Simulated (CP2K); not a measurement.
# B3LYP/6-31G(d) (spherical functions) run of Si2NH6F (SMILES F[SiH2]N[SiH3])

What is the energy change on altering one bond length of Si2NH6F at B3LYP/6-31G* (spherical functions)? 

The results are computed with CP2K 2026.2.

7 further runs of the same task are left out: 3 that didn't finish, 4 set aside as unsound or not needed.

## 1. Starting point

The species is Si2NH6F (10 atoms), meant as a singlet with charge 0. As SMILES, `F[SiH2]N[SiH3]`. The coordinates come from a PBE0-D4/def2-TZVP relaxation. This is one conformer, not always the lowest.

Bond lengths: F1–Si2 1.602 Å, Si2–N3 1.706 Å, N3–Si4 1.733 Å, Si2–H5 1.480 Å, Si2–H6 1.478 Å, N3–H7 1.011 Å, Si4–H8 1.487 Å, Si4–H9 1.487 Å, Si4–H10 1.483 Å. Some angles: F1–Si2–N3 112.6°, Si2–N3–Si4 128.2°, F1–Si2–H5 106.0°, F1–Si2–H6 106.5°, N3–Si2–H5 109.3°, N3–Si2–H6 108.9°, Si2–N3–H7 115.6°, Si4–N3–H7 115.9°, N3–Si4–H8 110.9°, N3–Si4–H9 112.0°.

## 2. A single-point energy at B3LYP/6-31G(d) (spherical functions)

calc.inp reads:

```
&GLOBAL
  PROJECT_NAME calc
  RUN_TYPE ENERGY
  PRINT_LEVEL MEDIUM
&END GLOBAL
&FORCE_EVAL
  METHOD QS
  &DFT
    BASIS_SET_FILE_NAME ./6_31gs.basis
    POTENTIAL_FILE_NAME POTENTIAL
    &QS
      METHOD GAPW
      EPS_DEFAULT 1.0E-10
    &END QS
    &MGRID
      CUTOFF 280
      REL_CUTOFF 50
      NGRIDS 4
    &END MGRID
    # isolated system
    &POISSON
      PERIODIC NONE
      POISSON_SOLVER MULTIPOLE
    &END POISSON
    &SCF
      SCF_GUESS ATOMIC
      EPS_SCF 1.0E-07
      MAX_SCF 100
      ADDED_MOS 5
      &DIAGONALIZATION
        ALGORITHM STANDARD
      &END DIAGONALIZATION
      &MIXING
        METHOD DIRECT_P_MIXING
        ALPHA 0.4
      &END MIXING
    &END SCF
    # functional
    &XC
      &XC_FUNCTIONAL
        &HYB_GGA_XC_B3LYP
        &END HYB_GGA_XC_B3LYP
      &END XC_FUNCTIONAL
      # exact exchange
      &HF
        FRACTION 0.2
        &SCREENING
          EPS_SCHWARZ 1.0E-10
        &END SCREENING
        &MEMORY
          MAX_MEMORY 1050
        &END MEMORY
      &END HF
    &END XC
    # extra output
    &PRINT
      &MOMENTS
        PERIODIC F
        REFERENCE COM
        MAX_MOMENT 1
      &END MOMENTS
      &MO ON
        ENERGIES T
        OCCUPATION_NUMBERS T
        NDIGITS 6
        &EACH
          QS_SCF 0
        &END EACH
        ADD_LAST NUMERIC
      &END MO
      &LOWDIN ON
      &END LOWDIN
      &HIRSHFELD OFF
      &END HIRSHFELD
    &END PRINT
  &END DFT
  &SUBSYS
    &CELL
      ABC 10 11.8 10.6
      PERIODIC NONE
    &END CELL
    &COORD
      F     -1.561500     0.994300    -1.776700
      Si    -0.375000     1.301800    -0.745900
      N      0.514800    -0.094800    -0.335900
      Si     0.194800    -1.236100     0.928700
      H      0.517200     2.267200    -1.426700
      H     -1.010100     1.839400     0.475900
      H      1.264300    -0.336200    -0.970000
      H      1.391500    -1.422100     1.791600
      H     -0.186300    -2.569800     0.392000
      H     -0.924400    -0.683300     1.730300
    &END COORD
    &TOPOLOGY
      &CENTER_COORDINATES
      &END CENTER_COORDINATES
    &END TOPOLOGY
    &KIND F
      BASIS_SET 6-31Gs
      POTENTIAL ALL
      LEBEDEV_GRID 194
      RADIAL_GRID 100
    &END KIND
    &KIND Si
      BASIS_SET 6-31Gs
      POTENTIAL ALL
      LEBEDEV_GRID 194
      RADIAL_GRID 100
    &END KIND
    &KIND N
      BASIS_SET 6-31Gs
      POTENTIAL ALL
      LEBEDEV_GRID 194
      RADIAL_GRID 100
    &END KIND
    &KIND H
      BASIS_SET 6-31Gs
      POTENTIAL ALL
      LEBEDEV_GRID 194
      RADIAL_GRID 100
    &END KIND
  &END SUBSYS
&END FORCE_EVAL
```

Command:

```console
OMP_NUM_THREADS=1 cp2k.psmp calc.inp > calc.out
```

What it wrote:

```text
CP2K| version string:                                       CP2K version 2026.2
[...]
 GLOBAL| Method name                                                        CP2K
[...]
 GLOBAL| Run type                                                         ENERGY
[...]
 DFT| Spin restricted Kohn-Sham (RKS) calculation                            RKS
 DFT| Multiplicity                                                             1
[...]
 DFT| Charge                                                                   0
[...]
 FUNCTIONAL| HYB_GGA_XC_B3LYP:
[...]
 QS| Method:                                                                GAPW
[...]
 QS| Density cutoff [a.u.]:                                                140.0
[...]
 QS| Relative density cutoff [a.u.]:                                        25.0
[...]
                             - Atoms:                                         10
[...]
                             - Spherical basis functions:                     76
[...]
 Number of electrons:                                                         50
[...]
     1 P_Mix/Diag. 0.40E+00    6.2     0.49557277      -737.6739345328 -7.38E+02
[...]
    15 DIIS/Diag.  0.44E-07    1.8     0.00000001      -737.2837566556 -9.09E-13
  *** SCF run converged in    15 steps ***
[...]
  Overlap energy of the core charge distribution:               0.00000044195994
  Self energy of the core charge distribution:               -412.14662467065421
  Core Hamiltonian energy:                                   -332.39039019104712
  Hartree energy:                                             107.70759028755786
  Exchange-correlation energy:                                -16.14062807116238
  Hartree-Fock Exchange energy:                               -11.93417819552094
[...]
                     Mulliken Population Analysis
 #  Atom  Element  Kind  Atomic population                           Net charge
       1     F        1          9.391487                             -0.391487
       2     Si       2         13.184403                              0.815597
       3     N        3          7.820139                             -0.820139
       4     Si       2         13.499273                              0.500727
       5     H        4          1.107326                             -0.107326
       6     H        4          1.106300                             -0.106300
       7     H        4          0.651959                              0.348041
       8     H        4          1.081836                             -0.081836
       9     H        4          1.080615                             -0.080615
      10     H        4          1.076662                             -0.076662
 # Total charge                             50.000000                 -0.000000
[...]
  Dipole moment [Debye]
    X=  0.1655772E+01 Y= -0.3682805E+00 Z=  0.3129480E+00  Total=      1.7248616
 ENERGY| Total FORCE_EVAL ( QS ) energy [hartree]           -737.283756655605316
[...]
```

It took 33 s on 1 thread of Arm Neoverse V1, shared host; peak memory 0.68 GiB.

## 3. The distorted shape

job.inp reads:

```
&global
    project_name job
    run_type ENERGY
    print_level MEDIUM
&end global

&force_eval
    method QS
    &dft
        basis_set_file_name ./6_31gs.basis
        potential_file_name POTENTIAL
        charge 0
        multiplicity 1
        # Quickstep
        &qs
            method GAPW
            eps_default 1.0E-10
        &end qs
        # real-space grids
        &mgrid
            cutoff 280
            rel_cutoff 50
            ngrids 4
        &end mgrid
        # no periodic images
        &poisson
            periodic NONE
            poisson_solver MULTIPOLE
        &end poisson
        &scf
            scf_guess ATOMIC
            eps_scf 1.0E-07
            max_scf 40
            &ot ON
                minimizer DIIS
                preconditioner FULL_ALL
            &end ot
            &outer_scf
                eps_scf 1.0E-07
                max_scf 10
            &end outer_scf
        &end scf
        &xc
            &xc_functional
                &hyb_gga_xc_b3lyp
                &end hyb_gga_xc_b3lyp
            &end xc_functional
            &hf
                fraction 0.2
                &screening
                    eps_schwarz 1.0E-10
                    screen_on_initial_p F
                &end screening
                &interaction_potential
                    potential_type COULOMB
                &end interaction_potential
                &memory
                    max_memory 1050
                &end memory
            &end hf
        &end xc
        # extra output
        &print
            &moments
                periodic F
                reference COM
                max_moment 1
            &end moments
            &mo_cubes
                nlumo 3
                nhomo -1
                write_cube F
            &end mo_cubes
            &lowdin ON
            &end lowdin
            &hirshfeld OFF
            &end hirshfeld
        &end print
    &end dft
    &subsys
        &cell
            abc [angstrom] 10.7 11.8 11.5
            periodic NONE
        &end cell
        &coord
            F     -0.218453     0.330936    -2.738625
            Si     0.968047     0.638436    -1.707825
            N      1.857847    -0.758164    -1.297825
            Si     1.537847    -1.899464    -0.033225
            H      1.860247     1.603836    -2.388625
            H      0.332947     1.176036    -0.486025
            H      2.607347    -0.999564    -1.931925
            H      2.734547    -2.085464     0.829675
            H      1.156747    -3.233164    -0.569925
            H     -0.924400    -0.683300     1.730300
        &end coord
        &topology
            &center_coordinates
            &end center_coordinates
        &end topology
        &kind F
            basis_set 6-31Gs
            potential ALL
            lebedev_grid 194
            radial_grid 100
        &end kind
        &kind Si
            basis_set 6-31Gs
            potential ALL
            lebedev_grid 194
            radial_grid 100
        &end kind
        &kind N
            basis_set 6-31Gs
            potential ALL
            lebedev_grid 194
            radial_grid 100
        &end kind
        &kind H
            basis_set 6-31Gs
            potential ALL
            lebedev_grid 194
            radial_grid 100
        &end kind
    &end subsys
&end force_eval
```

Command:

```console
OMP_NUM_THREADS=1 cp2k.psmp -i job.inp > job.out 2>&1
```

What it wrote (excerpt; [...] marks lines left out):

```text
CP2K| version string:                                       CP2K version 2026.2
[...]
 GLOBAL| Method name                                                        CP2K
[...]
 GLOBAL| Run type                                                         ENERGY
[...]
 DFT| Spin restricted Kohn-Sham (RKS) calculation                            RKS
 DFT| Multiplicity                                                             1
[...]
 DFT| Charge                                                                   0
[...]
 FUNCTIONAL| HYB_GGA_XC_B3LYP:
[...]
 QS| Method:                                                                GAPW
[...]
 QS| Density cutoff [a.u.]:                                                140.0
[...]
 QS| Relative density cutoff [a.u.]:                                        25.0
[...]
                             - Atoms:                                         10
[...]
                             - Spherical basis functions:                     76
[...]
 Number of electrons:                                                         50
[...]
     1 OT DIIS     0.15E+00    6.2     0.32589027      -715.1650880820 -7.15E+02
[...]
    10 OT DIIS     0.15E+00    1.9     0.00000009      -737.1174044292 -8.86E-11
  *** SCF run converged in    10 steps ***
[...]
  Overlap energy of the core charge distribution:               0.00000040889726
  Self energy of the core charge distribution:               -412.14662467065421
  Core Hamiltonian energy:                                   -332.62665565936925
  Hartree energy:                                             107.98259978702585
  Exchange-correlation energy:                                -16.01666607445214
  Hartree-Fock Exchange energy:                               -11.88925741661035
[...]
                     Mulliken Population Analysis
 #  Atom  Element  Kind  Atomic population                           Net charge
       1     F        1          9.389367                             -0.389367
       2     Si       2         13.172155                              0.827845
       3     N        3          7.815574                             -0.815574
       4     Si       2         13.575833                              0.424167
[...]
  Dipole moment [Debye]
    X=  0.3212118E+01 Y= -0.9420454E+00 Z= -0.9674512E+00  Total=      3.4844100
[...]
 HOMO - LUMO gap [eV] :    2.537777
 ENERGY| Total FORCE_EVAL ( QS ) energy [hartree]           -737.117404429228259
[...]
```

Wall time 1.7 min (1 thread of Arm Neoverse V1, shared host); peak memory 0.74 GiB.

## 4. Results

Level: B3LYP/6-31G* (spherical functions).

| quantity | value |
| --- | --- |
| first shape: total energy | -737.28376 Eh |
| first shape: dipole moment | 1.72 D |
| first shape: HOMO energy | -7.61 eV |
| first shape: LUMO energy | 0.35 eV |
| first shape: HOMO–LUMO gap | 7.97 eV |
| distorted shape: total energy | -737.11740 Eh |
| distorted shape: dipole moment | 3.48 D |
| distorted shape: HOMO energy | -6.32 eV |
| distorted shape: LUMO energy | -3.78 eV |
| distorted shape: HOMO–LUMO gap | 2.54 eV |
| energy change with the Si4–H10 bond stretched from 1.483 to 3.264 Å | 4.527 eV |

In words: One bond (distorted shape) is far stretched, which a spin-restricted single reference describes badly; a broken-symmetry solution may lie lower. With the Si4–H10 bond stretched from 1.483 to 3.264 Å the energy rises by 4.53 eV (104 kcal/mol). The first shape isn't relaxed at this level, so the change isn't measured from a minimum. A restricted reference can't describe the breaking bond well at this length.
